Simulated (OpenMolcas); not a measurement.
# F, step by step

Aim: a series of 9 runs (ROHF/cc-pVDZ, CASSCF(7,4)/cc-pVDZ, CASPT2(7,4)/cc-pVDZ, CASPT2[IPEA 0](7,4)/cc-pVDZ, SC-NEVPT2(7,4)/cc-pVDZ, PC-NEVPT2(7,4)/cc-pVDZ, MC-PDFT[tPBE](7,4)/cc-pVDZ, MC-PDFT[ftPBE](7,4)/cc-pVDZ, and more) of F. 

The calculation is run with OpenMolcas 26.06.

88 further runs of the same task are left out: 88 set aside as unsound or not needed.

**1. The energy at ROHF/cc-pVDZ (run 1)**

Contents of step1.input:

```
* F Hartree-Fock
&GATEWAY
BasLib
$CurrDir
Coord
1
angstrom
F        0.000000       0.000000       0.000000
Basis
cc-pVDZ
Group
NoSym
&SEWARD
&SCF
UHF
Spin
2
PrOrbitals
0
&RASSCF
FileOrb
$Project.UnaOrb
Spin
2
Nactel
1 0 0
Inactive
4
Ras2
1
OutOrbitals
Canonical
OrbListing
Few
```

The basis set cc-pVDZ is read from a file made from the Basis Set Exchange's data (not shown).

Run with:

```console
$ export MOLCAS_MEM=1860
$ pymolcas step1.input > step1.log
```

The program printed, cut to the lines that bear on the results:

```text
--- Start Module: gateway ---
[...]
--- Stop Module: gateway /rc=_RC_ALL_IS_WELL_ ---
[...]
      Basis functions           14
[...]
--- Start Module: scf ---
[...]
       Convergence after   9 Iterations
[...]
::    Total SCF energy                                -99.3752403031
[...]
      Total spin, S                                     0.5010024338
[...]
--- Stop Module: scf /rc=_RC_ALL_IS_WELL_ ---
--- Start Module: rasscf ---
[...]
      Number of active orbitals                  1
[...]
      Spin quantum number                      0.5
[...]
      Active orbitals                            1
[...]
      Number of CSFs                             1
[...]
      Number of root(s) required                 1
[...]
      Convergence after  5 iterations
[...]
      printout of CI-coefficients larger than  0.05 for root  1
      energy=     -99.371862
      conf/sym  1     Coeff  Weight
             1  u   1.00000 1.00000
      Natural orbitals and occupation numbers for root  1
      sym 1:   1.000000
      ************************************************************************************************************************
      *                                                    Final results                                                     *
[...]
::    RASSCF root number  1 Total energy:    -99.37186194
[...]
      Total electronic charge=    9.000000
      Total            charge=   -0.000000
[...]
      Dipole Moment (debye):
      Origin of the operator (angstrom)=    0.0000    0.0000    0.0000
                   X= -9.4986E-17               Y=  1.3886E-16               Z= -1.0239E-15           Total=  1.0376E-15
      Quadrupole Moment (debye*angstrom):
[...]
--- Stop Module: rasscf /rc=_RC_ALL_IS_WELL_ ---
[...]
```

It took 3.6 s on 1 thread of Arm Neoverse N1, shared host; peak memory 0.37 GiB.

**2. The F atom: a single-point energy at CASSCF(7,4)/cc-pVDZ (run 2)**

Contents of step2.input:

```
&gateway
  baslib = $CurrDir
  coord
  1
  angstrom
  F        0.000000       0.000000       0.000000
  basis = cc-pVDZ
  group = NoSym

&seward

&rasscf
  fileorb = $CurrDir/step1.RasOrb
  spin = 2
  nactel = 7 0 0
  inactive = 1
  ras2 = 4
  orblisting = Few
  orbappear = Compact
```

The basis set cc-pVDZ is read from a file made from the Basis Set Exchange's data (not shown).

Run with:

```console
$ export MOLCAS_MEM=1860
$ pymolcas step2.input > step2.log
```

The program printed, cut to the lines that bear on the results:

```text
--- Start Module: gateway ---
[...]
--- Stop Module: gateway /rc=_RC_ALL_IS_WELL_ ---
--- Start Module: seward ---
[...]
      Basis functions           14
--- Stop Module: seward /rc=_RC_ALL_IS_WELL_ ---
[...]
--- Start Module: rasscf ---
[...]
      Number of active orbitals                  4
[...]
      Spin quantum number                      0.5
[...]
      Active orbitals                            4
[...]
      Number of CSFs                             4
[...]
      Number of root(s) required                 1
[...]
 ###    WARNING: Problems in orbital optimization.                           ###
 ###############################################################################
  Warning: In symmetry  1, orbital p=   2 has diagonal density matrix element D(p,p) close to two. (2 - D(p,p))=  0.000000E+00
[...]
 ###    WARNING: Problems in orbital optimization.                           ###
 ###############################################################################
  Warning: In symmetry  1, orbital p=   2 has diagonal density matrix element D(p,p) close to two. (2 - D(p,p))=  0.000000E+00
[...]
 ###    WARNING: Problems in orbital optimization.                           ###
 ###############################################################################
  Warning: In symmetry  1, orbital p=   2 has diagonal density matrix element D(p,p) close to two. (2 - D(p,p))=  4.440892E-16
[...]
      Convergence after  4 iterations
[...]
      printout of CI-coefficients larger than  0.05 for root  1
      energy=     -99.371862
      conf/sym  1111     Coeff  Weight
             1  222u   1.00000 1.00000
      Natural orbitals and occupation numbers for root  1
      sym 1:   2.000000   2.000000   2.000000   1.000000
      ************************************************************************************************************************
      *                                                    Final results                                                     *
[...]
::    RASSCF root number  1 Total energy:    -99.37186194
[...]
      Total electronic charge=    9.000000
      Total            charge=   -0.000000
[...]
      Dipole Moment (debye):
      Origin of the operator (angstrom)=    0.0000    0.0000    0.0000
                   X= -9.4986E-17               Y=  1.3886E-16               Z= -1.0239E-15           Total=  1.0376E-15
      Quadrupole Moment (debye*angstrom):
[...]
--- Stop Module: rasscf /rc=_RC_ALL_IS_WELL_ ---
[...]
```

Wall time 2.6 s (1 thread of Arm Neoverse N1, shared host); peak memory 0.37 GiB.

**3. The F atom: a single-point energy at CASPT2(7,4)/cc-pVDZ (run 3)**

Contents of step3.inp:

```
* F CASPT2

&GATEWAY
  BasLib=$CurrDir
  Coord
  1
  angstrom
  F        0.000000       0.000000       0.000000
  Basis=cc-pVDZ
  Group=NoSym

&SEWARD

&RASSCF
  FileOrb=$CurrDir/step2.RasOrb
  Spin=2
  Nactel=7 0 0
  Inactive=1
  Ras2=4
  OrbListing=Few
  OrbAppear=Compact

&CASPT2
  IPEA=0.25
  Imaginary=0.1
  Frozen=1
```

The basis set cc-pVDZ is read from a file made from the Basis Set Exchange's data (not shown).

Run the same way, it converges to -99.51827 Eh (log not shown).

Runs 4 to 8 aren't shown in full; the table further down has their settings and results.

**4. The F atom: a single-point energy at MRCI(7,4)/cc-pVDZ (run 9)**

Contents of step9.input:

```
&GATEWAY
  BASLIB = $CurrDir
  COORD
  1
  angstrom
  F        0.000000       0.000000       0.000000
  BASIS = cc-pVDZ
  GROUP = NoSym

&SEWARD

&RASSCF
  FILEORB = $CurrDir/step2.RasOrb
  SPIN = 2
  NACTEL = 7 0 0
  INACTIVE = 1
  RAS2 = 4
  ORBLISTING = Few
  ORBAPPEAR = Compact

&MOTRA
  LUMORB
  FROZEN = 1

&GUGA
  ELECTRONS = 7
  SPIN = 2
  INACTIVE = 0
  ACTIVE = 4
  CIALL = 1

&MRCI
  SDCI
```

The basis set cc-pVDZ is read from a file made from the Basis Set Exchange's data (not shown).

Run with:

```console
$ export MOLCAS_MEM=1860
$ pymolcas step9.input > step9.log
```

The program printed, cut to the lines that bear on the results:

```text
--- Start Module: gateway ---
[...]
--- Stop Module: gateway /rc=_RC_ALL_IS_WELL_ ---
[...]
      Basis functions           14
[...]
      Number of active orbitals                  4
[...]
      Spin quantum number                      0.5
[...]
      Active orbitals                            4
[...]
      Number of CSFs                             4
[...]
      Number of root(s) required                 1
[...]
 ###    WARNING: Problems in orbital optimization.                           ###
 ###############################################################################
  Warning: In symmetry  1, orbital p=   2 has diagonal density matrix element D(p,p) close to two. (2 - D(p,p))=  0.000000E+00
[...]
      Convergence after  4 iterations
[...]
      printout of CI-coefficients larger than  0.05 for root  1
      energy=     -99.371862
      conf/sym  1111     Coeff  Weight
             1  222u   1.00000 1.00000
      Natural orbitals and occupation numbers for root  1
      sym 1:   2.000000   2.000000   2.000000   1.000000
      ************************************************************************************************************************
      *                                                    Final results                                                     *
[...]
::    RASSCF root number  1 Total energy:    -99.37186194
[...]
      Dipole Moment (debye):
      Origin of the operator (angstrom)=    0.0000    0.0000    0.0000
                   X= -9.4986E-17               Y=  1.3886E-16               Z= -1.0239E-15           Total=  1.0376E-15
      Quadrupole Moment (debye*angstrom):
[...]
      *** WARNING: Default frozen orbitals is overwritten by user input.
      *** Default values:   1
[...]
--- Start Module: guga ---
[...]
--- Stop Module: guga /rc=_RC_ALL_IS_WELL_ ---
--- Start Module: mrci ---
[...]
       (But an ACPF correction will be computed)
       USE THE DEFAULT ACPF G-VALUE GFAC=  0.28571428571428570
[...]
                      CI ENERGY:   -99.52370419
[...]
                ACPF CORRECTION:    -0.00303995
[...]
      Total electronic charge=    9.000000
      Total            charge=   -0.000000
[...]
     ACPF CORRECTION:     -0.00303995
[...]
  CI State   1     Total energy:    -99.52370419     QDav:     -0.00429028     QACPF:     -0.00303995
[...]
--- Stop Module: mrci /rc=_RC_ALL_IS_WELL_ ---
[...]
```

Wall time 2.8 s (1 thread of Arm Neoverse N1, shared host); peak memory 0.37 GiB.

**5. Overview of the runs**

| run | level | active rule | inactive | energy (Eh) | dipole moment (D) of the reference | wall time |
| --- | --- | --- | --- | --- | --- | --- |
| 1 | ROHF/cc-pVDZ | – | – | -99.371862 | 0.00 | 3.6 s |
| 2 | CASSCF(7,4)/cc-pVDZ | full valence | 1 | -99.371862 | 0.00 | 2.6 s |
| 3 | CASPT2(7,4)/cc-pVDZ | full valence | 1 | -99.518267 | 0.00 | 2.7 s |
| 4 | CASPT2[IPEA 0](7,4)/cc-pVDZ | full valence | 1 | -99.520017 | 0.00 | 2.7 s |
| 5 | SC-NEVPT2(7,4)/cc-pVDZ | full valence | 1 | -99.499851 | 0.00 | 2.7 s |
| 6 | PC-NEVPT2(7,4)/cc-pVDZ | full valence | 1 | -99.500125 | 0.00 | 2.7 s |
| 7 | MC-PDFT[tPBE](7,4)/cc-pVDZ | full valence | 1 | -99.615401 | 0.00 | 3 s |
| 8 | MC-PDFT[ftPBE](7,4)/cc-pVDZ | full valence | 1 | -99.646142 | 0.00 | 2.9 s |
| 9 | MRCI(7,4)/cc-pVDZ | full valence | 1 | -99.523704 | 0.00 | 2.8 s |

**6. Summary of results**

| quantity | value |
| --- | --- |
| F atom, run 9: total energy | -99.52370 Eh |
| F atom, run 9: dipole moment (CASSCF density) | 0.00 D |

What this shows: Below the ROHF energy at the same shape and in the same basis (cc-pVDZ): CASSCF(7,4) +0.0 mEh; CASPT2(7,4) -146.4 mEh; CASPT2[IPEA 0](7,4) -148.2 mEh; SC-NEVPT2(7,4) -128.0 mEh; PC-NEVPT2(7,4) -128.3 mEh; MRCI(7,4) -151.8 mEh. Active-space methods hold only the correlation inside their space unless a perturbation or CI step follows. All runs together took 26 s, the longest 3.6 s.
